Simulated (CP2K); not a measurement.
# IPEA1-xTB run of C2H7BFNSi (SMILES C=C([SiH3])NBF)

What is the vertical ionisation energy of C2H7BFNSi at IPEA1-xTB? 

The results are computed with CP2K 2026.2.

4 further runs of the same task are left out: 2 that didn't finish, 2 set aside as unsound or not needed.

## Step 1: Starting point

The species is C2H7BFNSi (13 atoms), meant as a singlet with charge 0. As SMILES, `C=C([SiH3])NBF`. The shape comes from a force field and isn't a relaxed structure. This is one conformer, not always the lowest.

Bond lengths: C1–C2 1.331 Å, C2–Si3 1.835 Å, C2–N4 1.427 Å, N4–B5 1.472 Å, B5–F6 1.469 Å, C1–H7 1.035 Å, C1–H8 1.103 Å, Si3–H9 1.457 Å, Si3–H10 1.468 Å, Si3–H11 1.511 Å, N4–H12 1.100 Å, B5–H13 1.128 Å. Some angles: C1–C2–Si3 115.3°, C1–C2–N4 125.3°, Si3–C2–N4 119.4°, C2–N4–B5 130.1°, N4–B5–F6 122.0°, C2–C1–H7 124.4°, C2–C1–H8 115.2°, C2–Si3–H9 111.0°, C2–Si3–H10 111.9°, C2–Si3–H11 109.1°.

## Step 2: Energy and forces at IPEA1-xTB

mol.inp reads:

```
&GLOBAL
   PROJECT mol
   RUN_TYPE ENERGY_FORCE
   PRINT_LEVEL MEDIUM
&END GLOBAL

&FORCE_EVAL
   METHOD Quickstep
   &DFT
      CHARGE 0
      MULTIPLICITY 1
      ! Quickstep
      &QS
         METHOD XTB
         EPS_DEFAULT 1.0E-10
         &XTB
            GFN_TYPE TBLITE
            &TBLITE
               METHOD IPEA1
            &END TBLITE
            CHECK_ATOMIC_CHARGES F
         &END XTB
      &END QS
      &POISSON
         PERIODIC NONE
         POISSON_SOLVER ANALYTIC
      &END POISSON
      ! SCF settings
      &SCF
         SCF_GUESS ATOMIC
         EPS_SCF 1.0E-06
         MAX_SCF 150
         ADDED_MOS 2
         &DIAGONALIZATION
            ALGORITHM STANDARD
         &END DIAGONALIZATION
         &MIXING
            METHOD DIRECT_P_MIXING
            ALPHA 0.4
         &END MIXING
         &SMEAR ON
            METHOD FERMI_DIRAC
            ELECTRONIC_TEMPERATURE [K] 300
         &END SMEAR
      &END SCF
      ! extra output
      &PRINT
         &MOMENTS
            PERIODIC F
            REFERENCE COM
            MAX_MOMENT 1
         &END MOMENTS
         &MO ON
            ENERGIES T
            OCCUPATION_NUMBERS T
            NDIGITS 6
            &EACH
               QS_SCF 0
            &END EACH
            ADD_LAST NUMERIC
         &END MO
         &HIRSHFELD OFF
         &END HIRSHFELD
      &END PRINT
   &END DFT
   ! atoms, cell and kinds
   &SUBSYS
      &CELL
         ABC [angstrom] 20.3 21.8 18.3
         PERIODIC NONE
      &END CELL
      &COORD
         C     -1.202100    -1.507500    -0.348400
         C     -0.397900    -0.472200    -0.117900
         Si     1.396600    -0.828100    -0.255100
         N     -0.827000     0.845100     0.226000
         B     -0.037500     2.053300     0.515400
         F     -0.671500     3.331100     0.867800
         H     -0.876100    -2.451800    -0.619200
         H     -2.280600    -1.282500    -0.306500
         H      2.031700     0.055600    -1.223800
         H      1.652900    -2.235000    -0.586300
         H      2.056800    -0.563500     1.077800
         H     -1.915100     0.988900     0.301900
         H      1.090200     2.031700     0.483100
      &END COORD
      &TOPOLOGY
         &CENTER_COORDINATES
         &END CENTER_COORDINATES
      &END TOPOLOGY
   &END SUBSYS
   ! extra output
   &PRINT
      &FORCES ON
      &END FORCES
   &END PRINT
&END FORCE_EVAL
```

Launch:

```bash
$ OMP_NUM_THREADS=1 cp2k.psmp mol.inp > mol.out
```

Output:

```text
CP2K| version string:                                       CP2K version 2026.2
[...]
 GLOBAL| Method name                                                        CP2K
[...]
 GLOBAL| Run type                                                   ENERGY_FORCE
[...]
                             - Atoms:                                         13
[...]
                             - Spherical basis functions:                     48
[...]
 Number of electrons:                                                         34
[...]
  *** SCF run converged in    16 steps ***
[...]
  Fermi energy:                                                -0.29197012878096
[...]
 TB_DIPOLE| Moment [Debye]         -1.33902724      -2.85359657      -0.78334106
 TB_DIPOLE| Derivative [a.u.]       0.00000000       0.00000000       0.00000000
[...]
 ENERGY| Total FORCE_EVAL ( QS ) energy [hartree]            -21.508084977438170
 FORCES| Atomic forces [hartree/bohr]
 FORCES|   Atom     x               y               z               |f|
 FORCES|      1 -5.94795331E-02  5.47051890E-02  1.02583440E-02   8.14598440E-02
 FORCES|      2  2.35695868E-02  2.47985550E-02  6.38261775E-03   3.48027522E-02
 FORCES|      3  4.26771383E-02 -1.04882565E-03  1.72652581E-02   4.60491835E-02
 FORCES|      4 -4.54299492E-02  5.97238404E-02  1.74276259E-02   7.70359627E-02
 FORCES|      5 -8.75059548E-02  1.04807355E-02  5.83539150E-03   8.83243439E-02
 FORCES|      6  2.76141482E-02 -8.56780314E-02 -2.33718999E-02   9.30027523E-02
 FORCES|      7  1.15319572E-02 -3.65436946E-02 -9.17406249E-03   3.94029323E-02
 FORCES|      8  7.16141768E-03 -1.77038978E-02 -1.64611756E-03   1.91682968E-02
 FORCES|      9 -3.85077667E-03 -7.70128181E-03  6.23184439E-03   1.06289278E-02
 FORCES|     10 -4.78407748E-03  1.51054405E-02  2.12802413E-03   1.59871891E-02
 FORCES|     11 -1.09611250E-02 -4.77341814E-03 -2.47971188E-02   2.75286920E-02
 FORCES|     12  6.02369181E-02 -1.51067087E-02 -6.32604749E-03   6.24236961E-02
 FORCES|     13  3.92202499E-02  3.74209770E-03 -2.13859515E-04   3.93989471E-02
[...]
```

Wall time 0.24 s (1 thread of Arm Neoverse V2, shared host).

## Step 3: The doublet cation, same level

job.inp reads:

```
&GLOBAL
   PROJECT_NAME job
   RUN_TYPE ENERGY_FORCE
   PRINT_LEVEL MEDIUM
&END GLOBAL

&FORCE_EVAL
   METHOD QUICKSTEP
   &DFT
      CHARGE 1
      MULTIPLICITY 2
      SPIN_POLARIZED T
      &QS
         METHOD XTB
         EPS_DEFAULT 1.0E-10
         &XTB
            GFN_TYPE TBLITE
            &TBLITE
               METHOD IPEA1
            &END TBLITE
            CHECK_ATOMIC_CHARGES F
         &END XTB
      &END QS
      &POISSON
         PERIODIC NONE
         POISSON_SOLVER ANALYTIC
      &END POISSON
      &SCF
         SCF_GUESS ATOMIC
         EPS_SCF 1.0E-06
         MAX_SCF 150
         ADDED_MOS 8
         &DIAGONALIZATION
            ALGORITHM STANDARD
         &END DIAGONALIZATION
         &MIXING
            METHOD DIRECT_P_MIXING
            ALPHA 0.4
         &END MIXING
         &SMEAR ON
            METHOD FERMI_DIRAC
            ELECTRONIC_TEMPERATURE [K] 300
         &END SMEAR
      &END SCF
      &PRINT
         &MOMENTS
            PERIODIC F
            REFERENCE COM
            MAX_MOMENT 1
         &END MOMENTS
         &MO ON
            ENERGIES T
            OCCUPATION_NUMBERS T
            NDIGITS 6
            &EACH
               QS_SCF 0
            &END EACH
            ADD_LAST NUMERIC
         &END MO
         &HIRSHFELD OFF
         &END HIRSHFELD
      &END PRINT
   &END DFT
   &SUBSYS
      &CELL
         ABC 20.3 21.8 18.3
         PERIODIC NONE
      &END CELL
      &COORD
         C     -1.202100    -1.507500    -0.348400
         C     -0.397900    -0.472200    -0.117900
         Si     1.396600    -0.828100    -0.255100
         N     -0.827000     0.845100     0.226000
         B     -0.037500     2.053300     0.515400
         F     -0.671500     3.331100     0.867800
         H     -0.876100    -2.451800    -0.619200
         H     -2.280600    -1.282500    -0.306500
         H      2.031700     0.055600    -1.223800
         H      1.652900    -2.235000    -0.586300
         H      2.056800    -0.563500     1.077800
         H     -1.915100     0.988900     0.301900
         H      1.090200     2.031700     0.483100
      &END COORD
      &TOPOLOGY
         &CENTER_COORDINATES
         &END CENTER_COORDINATES
      &END TOPOLOGY
   &END SUBSYS
   &PRINT
      &FORCES ON
      &END FORCES
   &END PRINT
&END FORCE_EVAL
```

Launch:

```bash
$ OMP_NUM_THREADS=1 cp2k.psmp -i job.inp > job.out 2>&1
```

Output:

```text
CP2K| version string:                                       CP2K version 2026.2
[...]
 GLOBAL| Method name                                                        CP2K
[...]
 GLOBAL| Run type                                                   ENERGY_FORCE
[...]
                             - Atoms:                                         13
[...]
                             - Spherical basis functions:                     48
[...]
 Number of electrons:                                                         17
[...]
  *** SCF run converged in    23 steps ***
[...]
  Fermi energy:                                                -0.61623231853949
[...]
 TB_DIPOLE| Moment [Debye]         -0.69273953      -5.75280497      -1.23544012
 TB_DIPOLE| Derivative [a.u.]       0.00000000       0.00000000       0.00000000
[...]
 ENERGY| Total FORCE_EVAL ( QS ) energy [hartree]            -20.977061523970562
 FORCES| Atomic forces [hartree/bohr]
 FORCES|   Atom     x               y               z               |f|
 FORCES|      1 -8.14772740E-02  2.78490855E-02  8.05903541E-03   8.64815922E-02
 FORCES|      2  2.65803550E-02  8.92266042E-02  2.37017139E-02   9.60711893E-02
 FORCES|      3  5.31209957E-02 -4.52456709E-03  6.86507950E-03   5.37535228E-02
 FORCES|      4 -5.40515433E-02  1.08836599E-03  2.65340481E-03   5.41275755E-02
 FORCES|      5 -7.66159698E-02  5.30790016E-02  1.54626652E-02   9.44800574E-02
 FORCES|      6  3.36520410E-02 -1.02939692E-01 -2.83804610E-02   1.11957540E-01
 FORCES|      7  1.26265421E-02 -3.82233673E-02 -6.80604746E-03   4.08261883E-02
 FORCES|      8  7.67560199E-03 -1.53655718E-02 -6.80096986E-03   1.84734635E-02
 FORCES|      9 -3.57646131E-03 -4.87947545E-03  4.17504056E-03   7.35059997E-03
 FORCES|     10 -3.51892551E-03  1.07890650E-02  1.91008739E-03   1.15080491E-02
 FORCES|     11 -1.23893978E-02 -4.54125516E-03 -1.79793039E-02   2.23019180E-02
 FORCES|     12  5.74737342E-02 -1.42792718E-02 -3.08364016E-03   5.93012357E-02
 FORCES|     13  4.05003016E-02  2.72107864E-03  2.23395626E-04   4.05922235E-02
[...]
```

It took 0.28 s on 1 thread of Arm Neoverse V2, shared host.

## Step 4: Results

Level: IPEA1-xTB.

| quantity | value |
| --- | --- |
| singlet C2H7BFNSi: total energy | -21.50808 Eh |
| singlet C2H7BFNSi: dipole moment (from atomic charges alone) | 3.25 D |
| singlet C2H7BFNSi: HOMO energy | -12.06 eV |
| singlet C2H7BFNSi: LUMO energy | -7.07 eV |
| singlet C2H7BFNSi: HOMO–LUMO gap | 4.99 eV |
| singlet C2H7BFNSi: largest force on an atom | 4.782 eV/Å |
| doublet cation: total energy | -20.97706 Eh |
| doublet cation: HOMO energy (highest over α and β) | -16.83 eV |
| doublet cation: LUMO energy (lowest over α and β) | -16.71 eV |
| doublet cation: largest force on an atom | 5.757 eV/Å |
| vertical ionisation energy (to the doublet cation) | 14.450 eV |

Removing an electron at fixed nuclei costs 14.45 eV (333 kcal/mol). The largest force (singlet C2H7BFNSi) is 4.78 eV/Å: the shape isn't a stationary point for this species at this level. No empirical shift is applied, and without it xTB methods put this difference several eV too high. The dipole (singlet C2H7BFNSi) comes from point charges on the atoms alone, without atomic dipoles, so it is partial.
